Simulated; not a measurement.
# ClFHO2V: single point in a Gaussian basis in Python

Wanted for ClFHO2V: a single point in a Gaussian basis. SMILES: [O]=[V]([OH])([F])[Cl].

Program: an electronic-structure code, driven from Python. Level of theory: B3LYP+D4/cc-pVDZ. These are calculated values, not measurements.

## 1. Starting point

Bond lengths: O1–V2 1.729 Å, V2–O3 1.937 Å, V2–F4 1.897 Å, V2–Cl5 2.340 Å, O3–H6 1.021 Å. Angles: O1–V2–O3 107.4°, O1–V2–F4 112.2°, O1–V2–Cl5 111.3°, O3–V2–F4 107.7°, O3–V2–Cl5 109.7°, F4–V2–Cl5 108.4°, V2–O3–H6 105.2°.

The script holds or builds the structure itself.

## 2. Script

energy.py

```python
'''Electronic structure of the ClFHO2V molecule.'''

import dft as az
import numpy as np


def main() -> None:
    geometry_ang = [
        ('O', (-1.6082, -0.0972, 1.0279)),
        ('V', (-0.386, -0.0337, -0.1938)),
        ('O', (1.1845, -0.9213, 0.5108)),
        ('F', (-0.9052, -0.9458, -1.7746)),
        ('Cl', (0.1405, 2.1758, -0.7551)),
        ('H', (1.6165, -0.2418, 1.1386)),
    ]
    geometry = az.Crystal.molecule()
    for symbol, xyz in geometry_ang:
        geometry = geometry.atom(symbol, xyz)

    base = (
        geometry.calculation()
        .basis(gaussian='cc-pVDZ')
        .functional('b3lyp', dispersion='d4')
        .forces()
    )
    out = base.run(threads=1, backend='cpu')
    r = out.report

    for key in ('converged', 'free_energy_ev', 'reference_energy_ev', 'n_frozen', 'n_occupied', 'n_virtual'):
        print(f'{key:22s} {r[key]}')

    state = r['mean_field']['state']
    print(f'mean field: {state["energy"]["hartree"]:.7f} Ha, <S^2> = {abs(state["spin_squared"]):.4f}, stability: {state.get("stability", {}).get("kind")}')

    symbols = [site.symbol for site in geometry.cartesian_sites]
    forces = np.array(r['forces_ev_ang'])
    print('largest force', round(float(np.linalg.norm(forces, axis=1).max()), 4), 'eV/A, rms', round(float(np.sqrt((forces ** 2).mean())), 4))

    charges = r['charge_distribution']
    dipole = np.array(charges['dipole_moment_e_ang']) * 4.803205
    print('dipole (D): {:.3f} {:.3f} {:.3f}, length {:.3f}'.format(*dipole, np.linalg.norm(dipole)))
    print('atom  Mulliken   Lowdin')
    for symbol, m, l in zip(symbols, charges['mulliken_charges_e'], charges['lowdin_charges_e']):
        print(f'{symbol:4s} {m:9.3f} {l:8.3f}')


if __name__ == '__main__':
    main()
```

## 3. The run

On the command line:

```
$ python energy.py
```

What it wrote:

```text
converged              True
free_energy_ev         -45043.08119807815
reference_energy_ev    -45042.870096048835
n_frozen               0
n_occupied             [33, 33]
n_virtual              [75, 75]
mean field: -1655.2949449 Ha, <S^2> = 0.0000, stability: minimum
largest force 6.7157 eV/A, rms 2.296
dipole (D): 1.741 1.003 1.283, length 2.384
atom  Mulliken   Lowdin
O       -0.207    0.272
V        0.665   -1.197
O       -0.303    0.270
F       -0.257    0.143
Cl      -0.138    0.457
H        0.239    0.055
```

It took 10 s on 1 thread of Arm Neoverse V1, shared host; peak memory 0.32 GiB.

Lines on the test bed's own set-up are left out of the output.

## 4. Size and end state of the run

From the engine's report, whether the script printed it or not:

| item | value |
| --- | --- |
| SCF cycles in all | 12 |
| orbitals | 108 |
| total energy (eV) | -45043.08120 |

## 5. The command-line twin

Run from a file, the same calculation prints its log.

input.yaml

```yaml
crystal:
  periodic: [false, false, false]
  atoms:
    - { symbol: O, position_ang: [-1.6082, -0.0972, 1.0279] }
    - { symbol: V, position_ang: [-0.386, -0.0337, -0.1938] }
    - { symbol: O, position_ang: [1.1845, -0.9213, 0.5108] }
    - { symbol: F, position_ang: [-0.9052, -0.9458, -1.7746] }
    - { symbol: Cl, position_ang: [0.1405, 2.1758, -0.7551] }
    - { symbol: H, position_ang: [1.6165, -0.2418, 1.1386] }
basis:
  gaussian: { orbitals: cc-pVDZ }
hamiltonian:
  xc: b3lyp
  dispersion: d4
output:
  forces: true
```

On the command line:

```
$ dft run input.yaml --threads 1 --pin off --max-ram 4096MiB --backend cpu --events-out ev --progress --plain --runs-dir out
```

What it wrote (excerpt; [...] marks lines left out):

```text
Warning: RAYON_NUM_THREADS=1 ignored (pool sized by the plan → 1); use --threads N
[...]
Functional definition: B3LYP
[...]
1094 factors; integrals over basis functions are off by at most 8.7e-4 eV
[...]
mean field -45042.86977661 eV, -1655.2949331368 hartree, gradient 3.0e-5 eV, S^2 0.000000; 0 other end points of the search recorded, 0 dependent functions left out
[...]
reference -45042.87009605 eV, -1655.2949448759 hartree; 33, 33 occupied and 75, 75 virtual orbitals, 1094 factors
Total energy: -45043.08119808 eV, -1655.3027027324 hartree
Atom 0 at    -1.608200    -0.097200     1.027900 Å, force     4.697146     0.489032    -4.774826 eV/Å
Atom 1 at    -0.386000    -0.033700    -0.193800 Å, force    -2.365509    -1.879314     2.154448 eV/Å
Atom 2 at     1.184500    -0.921300     0.510800 Å, force    -2.031045     3.178647    -0.329048 eV/Å
Atom 3 at    -0.905200    -0.945800    -1.774600 Å, force     0.872960     1.724449     3.091473 eV/Å
Atom 4 at     0.140500     2.175800    -0.755100 Å, force    -0.542134    -2.152567     0.703948 eV/Å
Atom 5 at     1.616500    -0.241800     1.138600 Å, force    -0.631419    -1.360248    -0.845995 eV/Å
Dipole moment:     0.362420     0.208781     0.267156 e Å
```

Run time: 9.9 s. Hardware: 1 thread of Arm Neoverse V1, shared host; peak memory 0.24 GiB.

Script and command line differ by 0.000 meV in the energy.

## 6. Summary of results

| quantity | value |
| --- | --- |
| total energy | -45043.0812 eV |
| largest force | 6.716 eV/Å |
| dipole moment | 2.38 D |

**Reading.** Forces reach 6.72 eV/Å, so the atoms aren't at rest. Reading the output:
- The geometry is a force-field or estimated start, not a minimum of this method, and the basis set is short of its limit.
- The Löwdin charges here are taken after orthogonalising the functions within each atom; they differ from plain Löwdin charges, and their signs can be unphysical.
- Total less reference energy is the dispersion correction.
- b3lyp holds the VWN-RPA fit, as in Gaussian; the form of ORCA and Turbomole is b3lyp5.
